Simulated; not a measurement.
# In2O3: one candidate structure, part 2 of 2

Aim: relax In2O3 from this start, A-type sesquioxide type (P-3m1, No. 164), and see where it ends.

DFT r2SCAN, scalar-relativistic, plane waves, PAW. The steps go on from the part before.

### 4 Full relaxation

File input.yaml:

```yaml
crystal:
  lattice:
    - [3.4203528733, 0.0, 0.0]
    - [-1.7101764366, 2.9621124782, 0.0]
    - [0.0, 0.0, 6.0915321631]
  atoms:
    - { symbol: In, position: [0.3333333333, 0.6666666667, 0.2370622743] }
    - { symbol: In, position: [0.6666666667, 0.3333333333, 0.7629377257] }
    - { symbol: O, position: [0.0, 0.0, 0.0] }
    - { symbol: O, position: [0.3333333333, 0.6666666667, 0.6539699506] }
    - { symbol: O, position: [0.6666666667, 0.3333333333, 0.3460300494] }
basis:
  ecutwfc: 500
kpoints:
  mp_grid: { grid: [12, 12, 6] }
hamiltonian:
  xc: r2scan
scf:
  occupations: { method: gaussian, width: 0.02 }
output:
  forces: true
  stress: true
  eigenvalues: true
relax:
  adjacent_minimum: "off"
  f_tol: 0.01
  max_steps: 80
  cell: { stress_tol: 0.05 }
```

Started as:

```
dft run input.yaml --threads 1 --pin off --max-ram 2560MiB --backend cpu --events-out ev --progress --plain --runs-dir out
```

What it wrote, shortened:

```text
Warning: RAYON_NUM_THREADS=1 ignored (pool sized by the plan → 1); use --threads N
[...]
Pseudopotentials: kind: paw
Pseudopotential: In, paw, valence charge 13, recommended cutoff 500 eV (meta_gga), In.paw
Pseudopotential: O, paw, valence charge 6, recommended cutoff 500 eV (meta_gga), O.paw
Functional definition: r2SCAN
[...]
Crystal: 5 atoms, lattice volume = 61.716 Å³
Basis set: ecut = 500 eV, 1583 PW (Γ), exchange–correlation on 100×100×180 points (64 copies of the dense FFT grid, shifted against one another)
Bands: 27, of which v1, the nominal top of the filled ones, is band 22 counted from 1 (21 counted from 0)
Symmetry: 12 space group operations
Space group: P-3m1 (ITA 164), of the structure as read, at distance tolerance 4.0e-5 Å
k-points: 100 of 864
[...]
  P = ⅓ Tr σ = -0.0156 GPa (-0.156 kbar)
--- Band table (eV; the first three rows and the last of 100) ---
[... band rows left out ...]
[...]
--- Relaxed structure (3 steps of the walk, 3 accepted, 1 SCFs on fresh bases) ---
  F+E_penalty+E_count = -12929.99398676 eV   max|allowed force component| = 1.089e-3 eV/Å   (the final SCF, on the basis selected at the relaxed cell)
  cell:  # Å, volume = 61.7476 Å³
    - [3.420594913124507, -2.8869593867804855e-11, 2.775287045572233e-20]
    - [-1.7102974565372517, 2.962322090836083, 7.582225213788838e-20]
    - [4.942691858608407e-20, 1.8446377141238973e-19, 6.093772287043652]
  atoms:
    - { symbol: In, position: [0.33333333333333337, 0.6666666666666669, 0.23717466750439176] }
    - { symbol: In, position: [0.6666666666666666, 0.33333333333333337, 0.7628253324956084] }
    - { symbol: O, position: [-5.282234612907839e-35, -2.0860197861680616e-35, 7.119405387387797e-21] }
    - { symbol: O, position: [0.33333333333333337, 0.6666666666666669, 0.6541921159362114] }
    - { symbol: O, position: [0.6666666666666666, 0.33333333333333337, 0.3458078840637886] }
```

Wall time 35 s (1 thread of Intel Xeon 6975P-C (Granite Rapids), shared host); peak memory 0.64 GiB.

Step by step:

| step | E - E(step 1) (eV/cell) | largest force component (eV/Å) | pressure (GPa) | volume (Å³) |
| --- | --- | --- | --- | --- |
| 1 | 0.0000 | 0.0227 | 0.01 | 61.72 |
| 2 | 0.0000 | 0.0152 | -0.07 | 61.78 |
| 3 | 0.0000 | 0.0011 | -0.02 | 61.75 |
| 4 | -0.0001 | 0.0011 | -0.02 | 61.75 |

Step 1 is the start. Step 4 repeats the geometry before it on a plane-wave basis chosen anew for that cell, so its energy need not be comparable with the rows above.

|  | before | after | change |
| --- | --- | --- | --- |
| a (Å) | 3.420 | 3.421 | 0.0 % |
| b (Å) | 3.420 | 3.421 | 0.0 % |
| c (Å) | 6.092 | 6.094 | 0.0 % |
| volume (Å³/atom) | 12.34 | 12.35 | +0.1 % |
| shortest distance (Å) | 2.083 | 2.083 | 0.0 % |
| space group (0.01 Å) | P-3m1 | P-3m1 | same |

The run keeps the 12 symmetry operations of the start, so it could not have lowered the symmetry.

### 5 Results

The summary covers parts 1 to 2. Changes of volume or cell count from the first structure of part 1.

Formation energies count from the elements, computed with the same settings in runs not shown here.

| quantity | value |
| --- | --- |
| cell | a = 3.421 Å, b = 3.421 Å, c = 6.094 Å, α = 90.00°, β = 90.00°, γ = 120.00° |
| space group | P-3m1 (No. 164) |
| volume | 12.35 Å³/atom |
| gap on the mesh | 1.31 eV |
| formation energy from the elements | -1.682 eV/atom |

In words: The space group stayed P-3m1, and from the first guess the volume went from 12.69 to 12.35 Å³/atom. With -1.68 eV/atom it lies under the elements, which doesn't yet make it stable against other compounds of them.

The gaps are Kohn-Sham values of a semilocal functional, not quasiparticle or optical gaps. Such gaps usually fall short of the measured ones.
